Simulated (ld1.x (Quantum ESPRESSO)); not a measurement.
# Pseudopotential generation for Cd: ultrasoft, BP86, part 2 of 2

Aim: build the potential from the settings below, then test how well it stands in for the atom: other configurations, scattering, ghost states and the plane-wave cutoff that it needs.

ld1.x (Quantum ESPRESSO) 7.5; BP86, fully relativistic. The steps go on from the part before.

### Step 3. Configuration tests

File Cd.test.in:

```
 &input
   title='Cd', zed=48., rel=2, dft='BP', iswitch=2,
   config='[Kr] 4d10 4f-2 5s2 5p0', rel_dist='average'
 /
 &test
   file_pseudo='Cd.UPF', nconf=8,
   configts(1)='4d10 5s2 5p0',
   configts(2)='4d10 5s1 5p0',
   configts(3)='4d10 5s0 5p0',
   configts(4)='4d9 5s0 5p0',
   configts(5)='4d10 5s1 5p1',
   configts(6)='4d9 5s2 5p0',
   configts(7)='4d10 5s0 5p1',
   configts(8)='4d10 5s1.5 5p0'
 /
```

Started as:

```bash
$ ld1.x < Cd.test.in > Cd.test.out
```

Cd.test.out, the pseudopotential blocks, each with the warnings that came before it:

```text
     ---------------------- Testing the pseudopotential ----------------------

     Cd
     dirac relativistic calculation

     atomic number is 48.00   valence charge is 12.00
     dft =BP   lsd =0 sic =0 latt =0  beta=0.20 tr2=1.0E-14
     mesh =1239 r(mesh) =  99.86297 xmin = -7.00 dx = 0.01250

     n l  j  nl             e AE (Ry)       e PS (Ry)    De AE-PS (Ry)
     3 2 1.5 4D   1( 4.00)       -0.90164       -0.90164       -0.00000
     3 2 2.5 4D   1( 6.00)       -0.85042       -0.85042        0.00000
     1 0 0.5 5S   1( 2.00)       -0.43002       -0.43002        0.00000
     2 1 0.5 5P   1( 0.00)       -0.10325       -0.10325       -0.00000
     2 1 1.5 5P   1( 0.00)       -0.08950       -0.08950        0.00000

     eps = 9.1E-15  iter =  6

     Etot =  -11194.196878 Ry,   -5597.098439 Ha, -152304.807481 eV
     Etotps =  -105.846207 Ry,     -52.923103 Ha,   -1440.111005 eV

     Ekin =      73.446750 Ry,      36.723375 Ha,     999.293946 eV
     Encl =    -231.749620 Ry,    -115.874810 Ha,   -3153.114208 eV
     Ehrt =      87.059296 Ry,      43.529648 Ha,    1184.502071 eV
     Ecxc =     -29.590528 Ry,     -14.795264 Ha,    -402.599645 eV
     (Ecc =     -11.506576 Ry,      -5.753288 Ha,    -156.554946 eV)
     Epseu=      -5.012105 Ry,      -2.506053 Ha,     -68.193169 eV

     ---------------------- End of pseudopotential test ----------------------

     ---------------------- Testing the pseudopotential ----------------------

     Cd
     [...]
     n l  j  nl             e AE (Ry)       e PS (Ry)    De AE-PS (Ry)
     3 2 1.5 4D   1( 4.00)       -1.54796       -1.54462       -0.00334
     3 2 2.5 4D   1( 6.00)       -1.49613       -1.49297       -0.00316
     1 0 0.5 5S   1( 1.00)       -0.97351       -0.97440        0.00089
     2 1 0.5 5P   1( 0.00)       -0.56494       -0.56557        0.00064
     2 1 1.5 5P   1( 0.00)       -0.53933       -0.53982        0.00049

     eps = 2.2E-15  iter = 12

     Etot =  -11193.500712 Ry,   -5596.750356 Ha, -152295.335657 eV
     Etotps =  -105.149532 Ry,     -52.574766 Ha,   -1430.632267 eV
     dEtot_ae =       0.696166 Ry
     dEtot_ps =       0.696674 Ry,   Delta E=      -0.000508 Ry

     [...]
     ---------------------- End of pseudopotential test ----------------------

     ---------------------- Testing the pseudopotential ----------------------

     Cd
     [...]
     n l  j  nl             e AE (Ry)       e PS (Ry)    De AE-PS (Ry)
     3 2 1.5 4D   1( 4.00)       -2.27566       -2.27185       -0.00381
     3 2 2.5 4D   1( 6.00)       -2.22289       -2.21933       -0.00356
     1 0 0.5 5S   1( 0.00)       -1.56256       -1.56575        0.00319
     2 1 0.5 5P   1( 0.00)       -1.08198       -1.08505        0.00307
     2 1 1.5 5P   1( 0.00)       -1.04488       -1.04763        0.00275

     eps = 7.0E-16  iter =  7

     Etot =  -11192.234527 Ry,   -5596.117264 Ha, -152278.108341 eV
     Etotps =  -103.881478 Ry,     -51.940739 Ha,   -1413.379508 eV
     dEtot_ae =       1.962351 Ry
     dEtot_ps =       1.964729 Ry,   Delta E=      -0.002378 Ry

     [...]
     ---------------------- End of pseudopotential test ----------------------

     ---------------------- Testing the pseudopotential ----------------------

     Cd
     [...]
     n l  j  nl             e AE (Ry)       e PS (Ry)    De AE-PS (Ry)
     3 2 1.5 4D   1( 3.60)       -3.40689       -3.41800        0.01112  !
     3 2 2.5 4D   1( 5.40)       -3.34997       -3.36101        0.01104  !
     1 0 0.5 5S   1( 0.00)       -2.36047       -2.36284        0.00237
     2 1 0.5 5P   1( 0.00)       -1.79197       -1.79508        0.00311
     2 1 1.5 5P   1( 0.00)       -1.73940       -1.74277        0.00337

     eps = 5.8E-16  iter =  7

     Etot =  -11189.434942 Ry,   -5594.717471 Ha, -152240.018045 eV
     Etotps =  -101.079143 Ry,     -50.539572 Ha,   -1375.251808 eV
     dEtot_ae =       4.761936 Ry
     dEtot_ps =       4.767063 Ry,   Delta E=      -0.005127 Ry

     [...]
     ---------------------- End of pseudopotential test ----------------------

     Warning: convergence not achieved
     Warning: n=1, l=0 expected 0 nodes, found 1
     ---------------------- Testing the pseudopotential ----------------------

     Cd
     [...]
     n l  j  nl             e AE (Ry)       e PS (Ry)    De AE-PS (Ry)
     3 2 1.5 4D   1( 4.00)       -1.04213       -1.04085       -0.00129
     3 2 2.5 4D   1( 6.00)       -0.99052       -0.98968       -0.00084
     1 0 0.5 5S   1( 1.00)       -0.52265       -0.52577        0.00311
     2 1 0.5 5P   1( 0.33)       -0.17545       -0.18193        0.00648  !
     2 1 1.5 5P   1( 0.67)       -0.15928       -0.16544        0.00617  !

     eps = 6.8E-01  iter =201

     Etot =  -11193.850382 Ry,   -5596.925191 Ha, -152300.093167 eV
     Etotps =   -96.764964 Ry,     -48.382482 Ha,   -1316.554405 eV
     dEtot_ae =       0.346496 Ry
     dEtot_ps =       9.081243 Ry,   Delta E=      -8.734747 Ry

     [...]
     ---------------------- End of pseudopotential test ----------------------

     ---------------------- Testing the pseudopotential ----------------------

     Cd
     [...]
     n l  j  nl             e AE (Ry)       e PS (Ry)    De AE-PS (Ry)
     3 2 1.5 4D   1( 3.60)       -1.84723       -1.86113        0.01391  !
     3 2 2.5 4D   1( 5.40)       -1.79220       -1.80573        0.01353  !
     1 0 0.5 5S   1( 2.00)       -1.08744       -1.08547       -0.00196
     2 1 0.5 5P   1( 0.00)       -0.64406       -0.64282       -0.00124
     2 1 1.5 5P   1( 0.00)       -0.61376       -0.61293       -0.00083

     eps = 3.9E-15  iter = 15

     Etot =  -11192.867261 Ry,   -5596.433630 Ha, -152286.717119 eV
     Etotps =  -104.510530 Ry,     -52.255265 Ha,   -1421.938194 eV
     dEtot_ae =       1.329617 Ry
     dEtot_ps =       1.335677 Ry,   Delta E=      -0.006060 Ry

     [...]
     ---------------------- End of pseudopotential test ----------------------

     ---------------------- Testing the pseudopotential ----------------------

     Cd
     [...]
     n l  j  nl             e AE (Ry)       e PS (Ry)    De AE-PS (Ry)
     3 2 1.5 4D   1( 4.00)       -1.66314       -1.66020       -0.00294
     3 2 2.5 4D   1( 6.00)       -1.61091       -1.60813       -0.00278
     1 0 0.5 5S   1( 0.00)       -1.04929       -1.05041        0.00112
     2 1 0.5 5P   1( 0.33)       -0.63374       -0.63450        0.00076
     2 1 1.5 5P   1( 0.67)       -0.60725       -0.60784        0.00058

     eps = 9.0E-15  iter =  8

     Etot =  -11193.071975 Ry,   -5596.535987 Ha, -152289.502391 eV
     Etotps =  -104.720373 Ry,     -52.360186 Ha,   -1424.793254 eV
     dEtot_ae =       1.124903 Ry
     dEtot_ps =       1.125834 Ry,   Delta E=      -0.000931 Ry

     [...]
     ---------------------- End of pseudopotential test ----------------------

     Warning: convergence not achieved
     ---------------------- Testing the pseudopotential ----------------------

     Cd
     [...]
     n l  j  nl             e AE (Ry)       e PS (Ry)    De AE-PS (Ry)
     3 2 1.5 4D   1( 4.00)       -1.21266       -1.20992       -0.00274
     3 2 2.5 4D   1( 6.00)       -1.16117       -1.15860       -0.00256
     1 0 0.5 5S   1( 1.50)       -0.69336       -0.69398        0.00061
     2 1 0.5 5P   1( 0.00)       -0.32310       -0.32361        0.00051
     2 1 1.5 5P   1( 0.00)       -0.30318       -0.30359        0.00041

     eps = 8.5E-03  iter =201

     Etot =  -11193.916842 Ry,   -5596.958421 Ha, -152300.997394 eV
     Etotps =  -105.825434 Ry,     -52.912717 Ha,   -1439.828385 eV
     dEtot_ae =       0.280036 Ry
     dEtot_ps =       0.020772 Ry,   Delta E=       0.259264 Ry

     [...]
     ---------------------- End of pseudopotential test ----------------------
```

2 tests gave no usable energy difference (4d10 5s1 5p1; 4d10 5s1.5 5p0).

Energies count from the reference configuration 4d10 5s2 5p0; the error is all-electron less pseudo.

```tsv
valence configuration	charge	ΔE all-electron (eV)	error AE − PS (meV)
4d10 5s1 5p0	+1	9.472	-6.9
4d10 5s0 5p0	+2	26.699	-32
4d9 5s0 5p0	+3	64.789	-70
4d9 5s2 5p0	+1	18.090	-82
4d10 5s0 5p1	+1	15.305	-13
```

### Step 4. Does it scatter like the atom?

Taken from the files of the generation run. The phase is arctan(r·u′/u) with u = r·R, unwrapped, with energies in Ry. A pole is an energy at which the radial function vanishes at the test radius. The pseudo phase is shifted by a multiple of π to meet the all-electron one at the reference energy. Levels narrower than the energy grid can be missing from the poles. Where the grid stepped over a known ghost or core level, its pole and its step of π were put in at the level's energy. The last column is the largest difference on the grid between −1 and +1 Ry.

```tsv
channel	radius (bohr)	reference (Ry)	poles AE	poles PS	window around the reference with phases within 0.05 rad (Ry)	largest difference near zero (rad)
s	2.75	-0.43	1.11	-0.95, 1.10	-1.0 to 4.1	0.000
p1/2	2.75	-0.10	2.14	2.11	the whole range	0.003
p3/2	2.75	-0.09	2.31	2.28	the whole range	0.004
d3/2	2.75	-0.90	-0.78, 4.37	-0.78, 4.37	the whole range	0.002
d5/2	2.75	-0.85	-0.72, 4.42	-0.72, 4.42	the whole range	0.002
f5/2	2.75	0.45	3.18	3.39	below 3.3	0.000
f7/2	2.75	0.45	3.18	3.39	below 3.4	0.000
```

Phases (rad) along the scan:

```tsv
E (Ry)	p3/2 AE	p3/2 PS	s AE	s PS
-3.00	1.345	1.343	1.319	4.460
-2.52	1.320	1.318	1.283	4.424
-2.04	1.287	1.285	1.227	4.368
-1.56	1.237	1.235	1.126	4.267
-1.08	1.153	1.152	0.882	4.023
-0.60	0.987	0.987	0.011	0.010
-0.12	0.535	0.535	-1.083	-1.083
0.36	-0.566	-0.569	-1.399	-1.399
0.84	-1.185	-1.188	-1.526	-1.526
1.32	-1.398	-1.401	-1.601	-1.601
1.80	-1.502	-1.505	-1.658	-1.658
2.28	-1.567	-1.571	-1.713	-1.713
2.76	-1.618	-1.621	-1.777	-1.776
3.24	-1.664	-1.667	-1.869	-1.865
3.72	-1.713	-1.715	-2.039	-2.022
4.20	-1.775	-1.775	-2.477	-2.398
4.68	-1.870	-1.863	-3.547	-3.367
```

### Step 5. Plane-wave convergence, by spherical Bessel functions

A separate test, outside the generator: the pseudo-atom's Hamiltonian at the reference potential is diagonalised in spherical Bessel functions j_l(qr) that vanish at 20 bohr, with q² up to the cutoff.

All-electron valence levels (Ry): 5s -0.4300, 5p1/2 -0.1032, 5p3/2 -0.0895, 4d3/2 -0.9016, 4d5/2 -0.8504. The lowest levels of each channel (Ry) by cutoff; the last column sums, over occupied levels, occupation times the distance from the level at 400 Ry. A positive value at high cutoff is not a bound level.

```tsv
cutoff (Ry)	s #1	s #2	p1/2 #1	p3/2 #1	d3/2 #1	d5/2 #1	f5/2 #1	f7/2 #1	Σ f·Δε (mRy)
8	-0.4297	0.0020	-0.1033	-0.0895	0.0525	0.0526	0.1078	0.1078	9236.3
18	-0.4307	0.0019	-0.1034	-0.0896	-0.1862	-0.1656	0.1078	0.1078	6974.7
35	-0.9396	-0.4292	-0.1034	-0.0896	-0.7546	-0.7101	0.1078	0.1078	1431.0
60	-0.9511	-0.4293	-0.1034	-0.0896	-0.8997	-0.8486	0.1078	0.1078	19.5
70	-0.9516	-0.4293	-0.1034	-0.0896	-0.9009	-0.8497	0.1078	0.1078	7.9
100	-0.9519	-0.4293	-0.1034	-0.0896	-0.9014	-0.8502	0.1078	0.1078	2.6
120	-0.9519	-0.4293	-0.1034	-0.0896	-0.9016	-0.8504	0.1078	0.1078	0.9
160	-0.9519	-0.4293	-0.1034	-0.0896	-0.9017	-0.8505	0.1078	0.1078	0.4
400	-0.9519	-0.4293	-0.1034	-0.0896	-0.9017	-0.8505	0.1078	0.1078	0.0
```

The sum stays within 10 mRy from 70 Ry and within 1 mRy from 120 Ry. The sum leaves out empty levels, which can need more. Ghost test: ghost state, bound below the all-electron valence or empty levels of the same l: s at -13.0 eV.

### Step 6. Outcome

The summary covers parts 1 to 2.

```
                                                quantity                                        value
               cutoffs for 10 and 1 mRy, occupied levels                             70 Ry and 120 Ry
                                            bound ghosts                               s at -12.95 eV
                            largest test error (AE − PS)  -82 meV, for 4d9 5s2 5p0 (2 tests unsolved)
largest phase difference near zero energy, channels read                                    0.004 rad
         lowest eigenvalue of the overlap (Bessel basis)                                    0.323 (s)
```

What this shows: It has a bound ghost (s), a state that the atom doesn't have, and that rules the file out. The worst unpolarised test, 4d9 5s2 5p0, is off by 82 meV on 18.1 eV; by total energies transferability rates as fair where solved. Of the tests 2 gave no usable energy difference, which is a warning in itself. It counts as of middling hardness, with 70 Ry needed at the looser tolerance. The slowest occupied level is 4d: taken alone it needs 70 Ry to come within 1 mRy, against 30 Ry for 5s. Near zero energy the phases of the channels with partial waves agree within 0.004 rad. The pseudo curves have a pole with no partner nearby in the atom's: s at -0.95 Ry. These are tests on the free atom; a crystal test is still owed.

The run behind this needed 3.7 s (wall time) on one thread (processor not recorded).
